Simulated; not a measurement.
# Cd2SeS: what a guessed cell relaxes into, part 3 of 4

Where does this trial cell of Cd2SeS go when cell and atoms are let free?

DFT PBE, scalar-relativistic, plane waves, PAW. Earlier steps stand in the parts before.

**4. Coarse relaxation, continued**

The end of the coarse run is made exact in the group found at a tolerance of 0.06 Å and reduced to its primitive cell.

input.yaml reads:

```yaml
crystal:
  lattice:
    - [5.1543440562, 0.0, 0.0]
    - [0.0, 5.1543440562, 0.0]
    - [0.0, 0.0, 3.6088263866]
  atoms:
    - { symbol: Cd, position: [0.5, 0.0, 0.0] }
    - { symbol: Cd, position: [0.0, 0.5, 0.0] }
    - { symbol: Se, position: [0.0, 0.0, 0.0] }
    - { symbol: S, position: [0.5, 0.5, 0.5] }
basis:
  ecutwfc: 420
kpoints:
  mp_grid: { grid: [4, 4, 6] }
hamiltonian:
  xc: pbe
scf:
  occupations: { method: gaussian, width: 0.1 }
  lower_state_search: "off"
output:
  forces: true
  stress: true
  eigenvalues: true
relax:
  adjacent_minimum: "off"
  f_tol: 0.04
  max_steps: 70
  cell: { stress_tol: 0.4 }
```

The run is started by

```bash
$ dft run input.yaml --threads 1 --pin off --max-ram 2560MiB --backend cpu --events-out ev --progress --plain --runs-dir out
```

Log, shortened:

```text
Warning: RAYON_NUM_THREADS=1 ignored (pool sized by the plan → 1); use --threads N
[...]
Pseudopotentials: kind: paw
Pseudopotential: Cd, paw, valence charge 20, recommended cutoff 420 eV (normal), Cd.paw
Pseudopotential: Se, paw, valence charge 16, recommended cutoff 420 eV (normal), Se.paw
Pseudopotential: S, paw, valence charge 6, recommended cutoff 420 eV (normal), S.paw
Functional definition: PBE
[...]
Crystal: 4 atoms, lattice volume = 95.877 Å³
[...]
--- Relaxed structure (1 steps of the walk, 1 accepted, 1 SCFs on fresh bases) ---
  F+E_penalty+E_count = -22880.52083972 eV   max|allowed force component| = 5.414e-29 eV/Å   (the final SCF, on the basis selected at the relaxed cell)
  cell:  # Å, volume = 95.8766 Å³
    - [5.1543440562, 0.0, 0.0]
    - [0.0, 5.1543440562, 0.0]
    - [0.0, 0.0, 3.6088263866]
  atoms:
    - { symbol: Cd, position: [0.5, 0.0, 0.0] }
    - { symbol: Cd, position: [0.0, 0.5, 0.0] }
    - { symbol: Se, position: [0.0, 0.0, 0.0] }
    - { symbol: S, position: [0.5, 0.5, 0.49999999999999994] }
```

Wall time 5.3 s (1 thread of Intel Xeon 6975P-C (Granite Rapids), shared host); peak memory 0.45 GiB.

Step by step:

| step | energy from step 1 (eV/cell) | largest force component (eV/Å) | pressure (GPa) | volume (Å³) |
| --- | --- | --- | --- | --- |
| 1 | 0.0000 | 0.0000 | 0.10 | 95.88 |
| 2 | 0.0000 | 0.0000 | 0.10 | 95.88 |

Step 1 is the start. Step 2 repeats the geometry before it on a plane-wave basis chosen anew for that cell, so its energy need not be comparable with the rows above.

|  | before | after | change |
| --- | --- | --- | --- |
| a (Å) | 5.154 | 5.154 | 0.0 % |
| b (Å) | 5.154 | 5.154 | 0.0 % |
| c (Å) | 3.609 | 3.609 | 0.0 % |
| volume (Å³/atom) | 23.97 | 23.97 | 0.0 % |
| shortest distance (Å) | 2.577 | 2.577 | 0.0 % |
| space group (0.01 Å) | P4/mmm | P4/mmm | same |

The run keeps the 16 symmetry operations of the start, so it could not have lowered the symmetry.

**5. Relaxation on the finer mesh**

The end of the coarse run is made exact in the group found at a tolerance of 0.06 Å and reduced to its primitive cell.

Edit input.yaml of step 4 so:

```diff
@@ -13,3 +13,3 @@
 kpoints:
-  mp_grid: { grid: [4, 4, 6] }
+  mp_grid: { grid: [10, 10, 14] }
 hamiltonian:
@@ -18,3 +18,2 @@
   occupations: { method: gaussian, width: 0.1 }
-  lower_state_search: "off"
 output:
@@ -25,4 +24,4 @@
   adjacent_minimum: "off"
-  f_tol: 0.04
-  max_steps: 70
-  cell: { stress_tol: 0.4 }
+  f_tol: 0.01
+  max_steps: 80
+  cell: { stress_tol: 0.05 }
```

The run is started by

```bash
$ dft run input.yaml --threads 1 --pin off --max-ram 2560MiB --backend cpu --events-out ev --progress --plain --runs-dir out
```

Log:

```text
Warning: RAYON_NUM_THREADS=1 ignored (pool sized by the plan → 1); use --threads N
Engine: dft, x86_64-unknown-linux-gnu
Pseudopotentials: kind: paw
Pseudopotential: Cd, paw, valence charge 20, recommended cutoff 420 eV (normal), Cd.paw
Pseudopotential: Se, paw, valence charge 16, recommended cutoff 420 eV (normal), Se.paw
Pseudopotential: S, paw, valence charge 6, recommended cutoff 420 eV (normal), S.paw
Functional definition: PBE
  parameter kappa = 0.804
  parameter beta = 0.06672455060314922
  exchange = pbe_x(kappa = kappa, mu = beta*pi^2/3)
  correlation = pbe_c(beta = beta)
Crystal: 4 atoms, lattice volume = 95.877 Å³
Basis set: ecut = 420 eV, 1885 PW (Γ), exchange–correlation on 72×72×50 points (8 copies of the dense FFT grid, shifted against one another)
Bands: 38, of which v1, the nominal top of the filled ones, is band 31 counted from 1 (30 counted from 0)
Symmetry: 16 space group operations
Space group: P4/mmm (ITA 123), of the structure as read, at distance tolerance 4.6e-5 Å
k-points: 168 of 1400
Non-local potential: Cd, projectors of the file, l = 0: 3, l = 1: 2, l = 2: 2, l = 3: 1
Non-local potential: Se, projectors of the file, l = 0: 2, l = 1: 2, l = 2: 3, l = 3: 1
Non-local potential: S, projectors of the file, l = 0: 2, l = 1: 2, l = 2: 2
PAW form: soft (Blöchl's): semilocal exchange-correlation on the pseudo side does not see the compensation charge
PAW one-centre angular grid: Cd, 590 points (default); XC on 64 Gauss nodes
PAW one-centre angular grid: Se, 590 points (default); XC on 64 Gauss nodes
PAW one-centre angular grid: S, 110 points (default); XC on 64 Gauss nodes
Initial density: superposition of atomic densities (neutral atoms: chi_scale 0, normalization atom), corrected by the library's trained network
Initial wavefunctions: pseudopotential atomic-orbital guess
Functional: x = pbe(κ = 0.804, μ = 0.2195149727645171), c = pbe(β = 0.06672455060314922)
SCF iter   1: F=—  HF=-22880.514485 eV  |F-HF|=—  |Δ(HF+E_count)|=         —  Δρ=2.31e-3  dr2=1.50e-2  ethr=1.77e-3  ⟨swp⟩=6.1  Hψ=23930  notcnv=0  defer=27
preconditioner: auto → LDOS  [metal: Δε(μ)=0.033 eV  Ē_g=11.689 eV  σ=0.100 eV  W_gap=0.18  n_scr=30 (ndim 8)  ℏωp=22.8 eV  f_vac=0.014  D(μ)=1.56/eV (n_scr^D=4)  β→1.0]
SCF iter   2: F=—  HF=-22880.514496 eV  |F-HF|=—  |Δ(HF+E_count)|=   1.14e-5  Δρ=1.12e-3  dr2=1.46e-3  ethr=2.41e-5  ⟨swp⟩=2.3  Hψ=9896  notcnv=0  defer=53
preconditioner: auto → Kerker (q_TF=auto, 2.537 Å⁻¹)  [metal: Δε(μ)=0.016 eV  Ē_g=11.671 eV  σ=0.100 eV  W_gap=0.09  n_scr=30 (ndim 8)  ℏωp=22.8 eV  f_vac=0.008  D(μ)=1.53/eV (n_scr^D=4)  β→0.5]
SCF iter   3: F=—  HF=-22880.514172 eV  |F-HF|=—  |Δ(HF+E_count)|=   3.24e-4  Δρ=2.94e-4  dr2=1.06e-4  ethr=2.36e-6  ⟨swp⟩=2.1  Hψ=9060  notcnv=0  defer=53
SCF iter   4: F=—  HF=-22880.514177 eV  |F-HF|=—  |Δ(HF+E_count)|=   5.29e-6  Δρ=1.03e-4  dr2=1.87e-5  ethr=1.71e-7  ⟨swp⟩=2.0  Hψ=8538  notcnv=0  defer=53
SCF iter   5: F=—  HF=-22880.514197 eV  |F-HF|=—  |Δ(HF+E_count)|=   1.97e-5  Δρ=4.19e-5  dr2=2.93e-6  ethr=3.02e-8  ⟨swp⟩=2.1  Hψ=8953  notcnv=0  defer=53
SCF iter   6: F=—  HF=-22880.514197 eV  |F-HF|=—  |Δ(HF+E_count)|=   4.70e-7  Δρ=1.34e-5  dr2=3.34e-7  ethr=4.73e-9  ⟨swp⟩=2.0  Hψ=9912  notcnv=0  defer=53
SCF iter   7: F=-22880.514197 eV  HF=-22880.514197 eV  |F-HF|=1.56e-8  |Δ(HF+E_count)|=   1.62e-7  Δρ=6.92e-6  dr2=6.17e-8  ethr=1.61e-10  ⟨swp⟩=8.2  Hψ=26429  notcnv=0
SCF 1 converged in 7 iterations: F = -22880.514197 eV  dr2 = 6.17e-8
relax step   1: F+E_penalty+E_count = -22880.51419713 eV  Δ(F+E_penalty+E_count) = +0.000e0 eV  max|allowed force component| = 6.518e-29 eV/Å  Δτ_max = 0.0000 Å  P = -0.011 GPa  Ω = 95.877 Å³  (7 SCF iters, dr2 threshold 1.00e-7 eV, accepted)
Crystal: 4 atoms, lattice volume = 95.152 Å³
Basis set: ecut = 420 eV, 1867 PW (Γ), exchange–correlation on 72×72×50 points (8 copies of the dense FFT grid, shifted against one another)
Initial density: handed on by an earlier stage of this run
Initial wavefunctions: those handed on with the density
iter 1 solved again at ethr=7.51e-6 eV; its pass at ethr=3.10e-3 eV (dr2=4.65e-3 eV) is discarded
SCF iter   1: F=—  HF=-22880.521038 eV  |F-HF|=—  |Δ(HF+E_count)|=         —  Δρ=1.55e-3  dr2=4.53e-3  ethr=7.51e-6  ⟨swp⟩=2.0  Hψ=30286  notcnv=0
preconditioner: auto → Kerker (q_TF=auto, 2.540 Å⁻¹)  [metal: Δε(μ)=0.015 eV  Ē_g=11.697 eV  σ=0.100 eV  W_gap=0.08  n_scr=30 (ndim 8)  ℏωp=22.8 eV  f_vac=0.004  D(μ)=1.56/eV (n_scr^D=8)]
SCF iter   2: F=—  HF=-22880.520361 eV  |F-HF|=—  |Δ(HF+E_count)|=   6.77e-4  Δρ=8.58e-4  dr2=1.60e-3  ethr=7.30e-6  ⟨swp⟩=1.0  Hψ=6387  notcnv=0
SCF iter   3: F=—  HF=-22880.519999 eV  |F-HF|=—  |Δ(HF+E_count)|=   3.63e-4  Δρ=2.07e-4  dr2=9.61e-5  ethr=2.58e-6  ⟨swp⟩=2.1  Hψ=9668  notcnv=0
SCF iter   4: F=—  HF=-22880.519978 eV  |F-HF|=—  |Δ(HF+E_count)|=   2.02e-5  Δρ=1.33e-4  dr2=1.61e-5  ethr=1.55e-7  ⟨swp⟩=2.0  Hψ=10234  notcnv=0
SCF iter   5: F=—  HF=-22880.519976 eV  |F-HF|=—  |Δ(HF+E_count)|=   2.49e-6  Δρ=2.90e-5  dr2=1.50e-6  ethr=2.60e-8  ⟨swp⟩=2.3  Hψ=9754  notcnv=0
SCF iter   6: F=-22880.519976 eV  HF=-22880.519976 eV  |F-HF|=2.03e-9  |Δ(HF+E_count)|=   6.57e-8  Δρ=1.41e-5  dr2=2.85e-7  ethr=6.45e-10  ⟨swp⟩=5.5  Hψ=27412  notcnv=0
SCF 2 converged in 6 iterations: F = -22880.519976 eV  dr2 = 2.85e-7
relax step   2: F+E_penalty+E_count = -22880.51997598 eV  Δ(F+E_penalty+E_count) = -5.779e-3 eV  max|allowed force component| = 6.364e-29 eV/Å  Δτ_max = 0.0000 Å  P = -0.028 GPa  Ω = 95.152 Å³  energy of the carried Pulay correction = +1.610e-4 eV  (6 SCF iters, dr2 threshold 4.00e-7 eV, accepted)
Crystal: 4 atoms, lattice volume = 94.325 Å³
iter 1 solved again at ethr=5.16e-6 eV; its pass at ethr=3.10e-3 eV (dr2=3.20e-3 eV) is discarded
SCF iter   1: F=—  HF=-22880.521650 eV  |F-HF|=—  |Δ(HF+E_count)|=         —  Δρ=1.29e-3  dr2=3.13e-3  ethr=5.16e-6  ⟨swp⟩=2.0  Hψ=32906  notcnv=0
preconditioner: auto → Kerker (q_TF=auto, 2.544 Å⁻¹)  [metal: Δε(μ)=0.019 eV  Ē_g=11.705 eV  σ=0.100 eV  W_gap=0.11  n_scr=30 (ndim 8)  ℏωp=22.9 eV  f_vac=0.002  D(μ)=1.60/eV (n_scr^D=8)]
SCF iter   2: F=—  HF=-22880.521221 eV  |F-HF|=—  |Δ(HF+E_count)|=   4.29e-4  Δρ=6.84e-4  dr2=1.05e-3  ethr=5.05e-6  ⟨swp⟩=1.0  Hψ=6384  notcnv=0
SCF iter   3: F=—  HF=-22880.521007 eV  |F-HF|=—  |Δ(HF+E_count)|=   2.14e-4  Δρ=1.68e-4  dr2=5.89e-5  ethr=1.69e-6  ⟨swp⟩=2.3  Hψ=8445  notcnv=0
SCF iter   4: F=—  HF=-22880.521013 eV  |F-HF|=—  |Δ(HF+E_count)|=   6.01e-6  Δρ=9.68e-5  dr2=9.40e-6  ethr=9.51e-8  ⟨swp⟩=2.0  Hψ=10349  notcnv=0
SCF iter   5: F=—  HF=-22880.521011 eV  |F-HF|=—  |Δ(HF+E_count)|=   1.97e-6  Δρ=2.44e-5  dr2=1.25e-6  ethr=1.52e-8  ⟨swp⟩=2.0  Hψ=10185  notcnv=0
SCF iter   6: F=-22880.521011 eV  HF=-22880.521011 eV  |F-HF|=1.87e-8  |Δ(HF+E_count)|=   1.34e-7  Δρ=1.10e-5  dr2=1.85e-7  ethr=5.20e-10  ⟨swp⟩=5.3  Hψ=27248  notcnv=0
SCF 3 converged in 6 iterations: F = -22880.521011 eV  dr2 = 1.85e-7
relax step   3: F+E_penalty+E_count = -22880.52101097 eV  Δ(F+E_penalty+E_count) = -1.035e-3 eV  max|allowed force component| = 2.418e-29 eV/Å  Δτ_max = 0.0000 Å  P = +0.066 GPa  Ω = 94.325 Å³  energy of the carried Pulay correction = +3.493e-4 eV  (6 SCF iters, dr2 threshold 3.22e-7 eV, accepted)
Crystal: 4 atoms, lattice volume = 94.688 Å³
iter 1 solved again at ethr=6.95e-7 eV; its pass at ethr=3.10e-3 eV (dr2=4.31e-4 eV) is discarded
SCF iter   1: F=—  HF=-22880.521283 eV  |F-HF|=—  |Δ(HF+E_count)|=         —  Δρ=4.06e-4  dr2=3.26e-4  ethr=6.95e-7  ⟨swp⟩=2.2  Hψ=28103  notcnv=0
preconditioner: auto → Kerker (q_TF=auto, 2.542 Å⁻¹)  [metal: Δε(μ)=0.020 eV  Ē_g=11.684 eV  σ=0.100 eV  W_gap=0.11  n_scr=30 (ndim 8)  ℏωp=22.9 eV  f_vac=0.003  D(μ)=1.53/eV (n_scr^D=4)]
SCF iter   2: F=—  HF=-22880.521239 eV  |F-HF|=—  |Δ(HF+E_count)|=   4.39e-5  Δρ=2.07e-4  dr2=1.01e-4  ethr=5.26e-7  ⟨swp⟩=1.0  Hψ=6384  notcnv=0
SCF iter   3: F=—  HF=-22880.521238 eV  |F-HF|=—  |Δ(HF+E_count)|=   8.11e-7  Δρ=5.52e-5  dr2=7.74e-6  ethr=1.63e-7  ⟨swp⟩=2.0  Hψ=8948  notcnv=0
SCF iter   4: F=—  HF=-22880.521236 eV  |F-HF|=—  |Δ(HF+E_count)|=   2.80e-6  Δρ=3.27e-5  dr2=1.22e-6  ethr=1.25e-8  ⟨swp⟩=2.0  Hψ=10888  notcnv=0
iter 5 did not close the SCF: its close was put off for the readings that it lacked (scf_convergence_deferred on its scf_iter line)
SCF iter   5: F=-22880.521235 eV  HF=-22880.521235 eV  |F-HF|=2.95e-8  |Δ(HF+E_count)|=   1.82e-7  Δρ=7.98e-6  dr2=9.53e-8  ethr=1.97e-9  ⟨swp⟩=2.1  Hψ=9554  notcnv=0
SCF iter   6: F=-22880.521235 eV  HF=-22880.521235 eV  |F-HF|=2.08e-9  |Δ(HF+E_count)|=   1.59e-9  Δρ=3.79e-6  dr2=1.74e-8  ethr=1.54e-10  ⟨swp⟩=2.7  Hψ=24292  notcnv=0
SCF 4 converged in 6 iterations: F = -22880.521235 eV  dr2 = 1.74e-8
relax step   4: F+E_penalty+E_count = -22880.52123536 eV  Δ(F+E_penalty+E_count) = -2.244e-4 eV  max|allowed force component| = 9.664e-30 eV/Å  Δτ_max = 0.0000 Å  P = -0.039 GPa  Ω = 94.688 Å³  energy of the carried Pulay correction = +2.649e-4 eV  (6 SCF iters, dr2 threshold 1.29e-7 eV, accepted)
Crystal: 4 atoms, lattice volume = 94.626 Å³
iter 1 solved again at ethr=1.25e-8 eV; its pass at ethr=3.10e-3 eV (dr2=7.73e-6 eV) is discarded
SCF iter   1: F=—  HF=-22880.521253 eV  |F-HF|=—  |Δ(HF+E_count)|=         —  Δρ=5.90e-5  dr2=4.66e-6  ethr=1.25e-8  ⟨swp⟩=2.9  Hψ=28823  notcnv=0
preconditioner: auto → Kerker (q_TF=auto, 2.543 Å⁻¹)  [metal: Δε(μ)=0.025 eV  Ē_g=11.691 eV  σ=0.100 eV  W_gap=0.14  n_scr=30 (ndim 8)  ℏωp=22.9 eV  f_vac=0.003  D(μ)=1.53/eV (n_scr^D=4)]
SCF iter   2: F=—  HF=-22880.521262 eV  |F-HF|=—  |Δ(HF+E_count)|=   9.74e-6  Δρ=3.54e-5  dr2=1.94e-6  ethr=7.52e-9  ⟨swp⟩=1.0  Hψ=6384  notcnv=0
SCF iter   3: F=—  HF=-22880.521262 eV  |F-HF|=—  |Δ(HF+E_count)|=   3.76e-7  Δρ=7.47e-6  dr2=1.13e-7  ethr=3.14e-9  ⟨swp⟩=2.3  Hψ=9420  notcnv=0
SCF iter   4: F=—  HF=-22880.521262 eV  |F-HF|=—  |Δ(HF+E_count)|=   3.85e-8  Δρ=4.00e-6  dr2=1.58e-8  ethr=1.82e-10  ⟨swp⟩=2.0  Hψ=10504  notcnv=0
iter 5 did not close the SCF: its close was put off for the readings that it lacked (scf_convergence_deferred on its scf_iter line)
SCF iter   5: F=-22880.521262 eV  HF=-22880.521262 eV  |F-HF|=3.64e-10  |Δ(HF+E_count)|=   1.52e-9  Δρ=1.28e-6  dr2=1.03e-9  ethr=2.54e-11  ⟨swp⟩=2.0  Hψ=10576  notcnv=0
SCF iter   6: F=-22880.521262 eV  HF=-22880.521262 eV  |F-HF|=0.00e0  |Δ(HF+E_count)|=  8.73e-11  Δρ=4.13e-7  dr2=1.97e-10  ethr=1.66e-12  ⟨swp⟩=2.1  Hψ=22683  notcnv=0
SCF 5 converged in 6 iterations: F = -22880.521262 eV  dr2 = 1.97e-10
relax step   5: F+E_penalty+E_count = -22880.52126204 eV  Δ(F+E_penalty+E_count) = -2.667e-5 eV  max|allowed force component| = 9.861e-30 eV/Å  Δτ_max = 0.0000 Å  P = +0.023 GPa  Ω = 94.626 Å³  energy of the carried Pulay correction = +2.803e-4 eV  (6 SCF iters, dr2 threshold 9.56e-9 eV, accepted)
Basis set: ecut = 420 eV, 1867 PW (Γ), exchange–correlation on 72×72×48 points (8 copies of the dense FFT grid, shifted against one another)
Initial wavefunctions: pseudopotential atomic-orbital guess (no wavefunctions were taken with the density)
iter 1 solved again at ethr=1.24e-7 eV; its pass at ethr=3.10e-3 eV (dr2=7.67e-5 eV) is discarded
SCF iter   1: F=—  HF=-22880.520488 eV  |F-HF|=—  |Δ(HF+E_count)|=         —  Δρ=1.84e-4  dr2=9.38e-7  ethr=1.24e-7  ⟨swp⟩=3.0  Hψ=38630  notcnv=0
preconditioner: auto → Kerker (q_TF=auto, 2.543 Å⁻¹)  [metal: Δε(μ)=0.025 eV  Ē_g=11.692 eV  σ=0.100 eV  W_gap=0.14  n_scr=30 (ndim 8)  ℏωp=22.9 eV  f_vac=0.003  D(μ)=1.53/eV (n_scr^D=4)]
SCF iter   2: F=—  HF=-22880.520874 eV  |F-HF|=—  |Δ(HF+E_count)|=   3.86e-4  Δρ=9.34e-5  dr2=2.43e-7  ethr=1.51e-9  ⟨swp⟩=2.0  Hψ=9311  notcnv=0
SCF iter   3: F=—  HF=-22880.520972 eV  |F-HF|=—  |Δ(HF+E_count)|=   9.85e-5  Δρ=7.81e-6  dr2=3.44e-9  ethr=3.92e-10  ⟨swp⟩=2.4  Hψ=9619  notcnv=0
SCF iter   4: F=—  HF=-22880.520973 eV  |F-HF|=—  |Δ(HF+E_count)|=   6.00e-7  Δρ=8.18e-7  dr2=4.08e-10  ethr=5.56e-12  ⟨swp⟩=2.0  Hψ=11214  notcnv=0
SCF iter   5: F=—  HF=-22880.520973 eV  |F-HF|=—  |Δ(HF+E_count)|=   2.37e-9  Δρ=3.22e-7  dr2=1.29e-10  ethr=1.00e-12  ⟨swp⟩=2.0  Hψ=9268  notcnv=0
SCF iter   6: F=-22880.520973 eV  HF=-22880.520973 eV  |F-HF|=3.27e-11  |Δ(HF+E_count)|=  2.15e-10  Δρ=1.13e-7  dr2=2.17e-11  ethr=1.00e-12  ⟨swp⟩=3.0  Hψ=22310  notcnv=0
SCF 6 converged in 6 iterations: F = -22880.520973 eV  dr2 = 2.17e-11
relax step   6: F+E_penalty+E_count = -22880.52097286 eV  Δ(F+E_penalty+E_count) = +2.892e-4 eV  max|allowed force component| = 9.466e-30 eV/Å  Δτ_max = 0.0000 Å  P = +0.022 GPa  Ω = 94.626 Å³  stress off target by 3.21e-2 GPa  SCF on the basis re-selected at this cell (its energy is not comparable with the rows above)  (6 SCF iters)
basis re-selected at this cell: Δ(F+E_penalty+E_count) = +2.892e-4 eV, ΔP = -0.000 GPa vs the last step (what re-selecting the basis moved, of the pressure what is left beyond the Pulay correction that the steps carried, after the strain that the cell walked since its last selection, with what the two solves' SCF thresholds leave and, on support functions, any second-order correction that the steps lacked; it is no measure of the basis error at this ecutwfc). The dense FFT grid was sized anew with the basis: this SCF ran on 36×36×24 points, the steps before it on 36×36×25, so part of this shift can come from that change (see relax.cell in the input reference). This SCF's stress stands 3.21e-2 GPa from its target on what of the cell is left free (relax.cell.stress_tol is 5.00e-2 GPa) and its largest allowed force component is 9.47e-30 eV/Å (relax.f_tol is 1.00e-2 eV/Å): within both
SCF converged after 6 iterations
Free energy (F): -22880.520973 eV
Harris-Foulkes:  -22880.520973 eV  (|F-HF|=3.27e-11)
Internal energy: -22880.513316 eV  (E = F + TS)
E sigma→0 (E₀):  -22880.517145 eV
Entropy (-TS):   -0.007656 eV (-1.914 meV/atom)
Fermi energy:    9.410077 eV
--- Per-component energies (eV) ---
  E_band       = -1316.900965
  E_kinetic    = 1232.342531
  E_local      = -9798.526929  (includes V_loc(G=0)·N_el)
  E_nonlocal   = -499.297850
  E_hartree    = 4621.645955
  E_xc         = -552.882847
  E_vxc        = -626.309720  (∫ρ·V_xc dr)
  E_paw        = -10679.311850  (= ΣΔE_a)
  E_vpaw       = -868.400557  (= ΣTr[D̂ρ^β])
  E_aug_tail   = -0.000532  (compensation charges beyond the density's cutoff)
  E_ewald      = -7204.481796
  E_smearing   = -0.007656  (= −TS)
  E_closure    = 0.000000  (closes the sum)
  Σ components = -22880.520973   (vs F -22880.520973, Δ=0.00e0)
--- Forces (eV/Å), atoms counted from 1 ---
  atom   1  Cd     0.00000000    -0.00000000     0.00000000
  atom   2  Cd     0.00000000     0.00000000     0.00000000
  atom   3  Se     0.00000000     0.00000000     0.00000000
  atom   4  S      0.00000000     0.00000000     0.00000000
  max |Σ_I F_I| component: 1.26e-29 eV/Å
--- Stress (GPa, compression-positive) ---
        0.032122       0.000000       0.000000
        0.000000       0.032122       0.000000
        0.000000       0.000000       0.003032
  P = ⅓ Tr σ = 0.0224 GPa (0.224 kbar)
--- Band table (eV; the first three rows and the last of 168) ---
  k-point 0: bands = ["-93.1561", "-93.1560", "-54.2418", "-54.2418", "-54.2415", "-54.2412", "-54.1933", "-54.1933", "-38.2224", "-38.2127", "-38.1071", "-38.1071", "-38.0764", "-4.4110", "-2.4718", "0.6603", "0.7165", "0.7474", "0.9622", "0.9622", "0.9811", "1.0990", "1.0990", "1.1663", "1.6907", "5.0475", "5.0475", "7.6812", "7.6812", "7.8204", "8.3109", "8.7090", "9.6619", "15.6679", "15.8566", "17.5290", "17.5290", "18.4393"]
  k-point 1: bands = ["-93.1561", "-93.1560", "-54.2418", "-54.2418", "-54.2416", "-54.2414", "-54.1933", "-54.1933", "-38.2224", "-38.2127", "-38.1071", "-38.1071", "-38.0763", "-4.3901", "-2.4452", "0.6622", "0.7289", "0.7635", "0.9512", "0.9512", "0.9879", "1.0887", "1.0887", "1.1667", "1.6837", "5.0916", "5.0916", "7.7101", "7.7101", "7.8773", "8.1189", "8.5682", "9.6874", "15.9017", "15.9161", "17.2288", "17.2288", "18.7093"]
  k-point 2: bands = ["-93.1561", "-93.1559", "-54.2421", "-54.2418", "-54.2418", "-54.2418", "-54.1933", "-54.1933", "-38.2224", "-38.2127", "-38.1071", "-38.1071", "-38.0761", "-4.3305", "-2.3684", "0.6674", "0.7607", "0.8068", "0.9201", "0.9201", "1.0100", "1.0609", "1.0609", "1.1679", "1.6640", "5.2172", "5.2172", "7.6776", "7.7918", "7.7918", "8.0497", "8.1106", "9.8331", "16.0375", "16.3380", "16.5287", "16.5287", "17.4849"]
  k-point 167: bands = ["-93.1559", "-93.1559", "-54.2446", "-54.2446", "-54.2428", "-54.2405", "-54.1941", "-54.1921", "-38.2216", "-38.2126", "-38.1074", "-38.1074", "-38.0747", "-3.2787", "-1.9638", "0.2638", "0.2638", "0.5936", "0.9025", "0.9025", "0.9165", "0.9991", "1.1989", "1.1989", "1.2758", "5.8127", "5.8127", "5.8828", "6.6928", "6.8981", "6.8981", "13.1786", "13.1786", "13.7163", "13.7163", "14.9359", "15.7933", "16.3690"]
--- Relaxed structure (5 steps of the walk, 5 accepted, 1 SCFs on fresh bases) ---
  F+E_penalty+E_count = -22880.52097286 eV   max|allowed force component| = 9.466e-30 eV/Å   (the final SCF, on the basis selected at the relaxed cell)
  cell:  # Å, volume = 94.6256 Å³
    - [5.179950765717546, 4.337834245404883e-34, 0.0]
    - [4.337834245404883e-34, 5.179950765717546, 0.0]
    - [0.0, 0.0, 3.526609195007837]
  atoms:
    - { symbol: Cd, position: [0.5, 2.8530176038788336e-36, 0.0] }
    - { symbol: Cd, position: [1.611692678386227e-35, 0.5, 0.0] }
    - { symbol: Se, position: [-1.7973326727553208e-35, -7.665061683962229e-36, 0.0] }
    - { symbol: S, position: [0.5, 0.5, 0.5] }
```

It took 1.7 min on 1 thread of Intel Xeon 6975P-C (Granite Rapids), shared host; peak memory 0.75 GiB.

Relaxation path:

| step | energy from step 1 (eV/cell) | largest force component (eV/Å) | pressure (GPa) | volume (Å³) |
| --- | --- | --- | --- | --- |
| 1 | 0.0000 | 0.0000 | -0.01 | 95.88 |
| 2 | -0.0058 | 0.0000 | -0.03 | 95.15 |
| 3 | -0.0068 | 0.0000 | 0.07 | 94.32 |
| 4 | -0.0070 | 0.0000 | -0.04 | 94.69 |
| 5 | -0.0071 | 0.0000 | 0.02 | 94.63 |
| 6 | -0.0068 | 0.0000 | 0.02 | 94.63 |

Step 1 is the start. Step 6 repeats the geometry before it on a plane-wave basis chosen anew for that cell, so its energy need not be comparable with the rows above.

|  | before | after | change |
| --- | --- | --- | --- |
| a (Å) | 5.154 | 5.180 | +0.5 % |
| b (Å) | 5.154 | 5.180 | +0.5 % |
| c (Å) | 3.609 | 3.527 | -2.3 % |
| volume (Å³/atom) | 23.97 | 23.66 | -1.3 % |
| shortest distance (Å) | 2.577 | 2.590 | +0.5 % |
| space group (0.01 Å) | P4/mmm | P4/mmm | same |

The run keeps the 16 symmetry operations of the start, so it could not have lowered the symmetry.

[end of part 3 of 4]
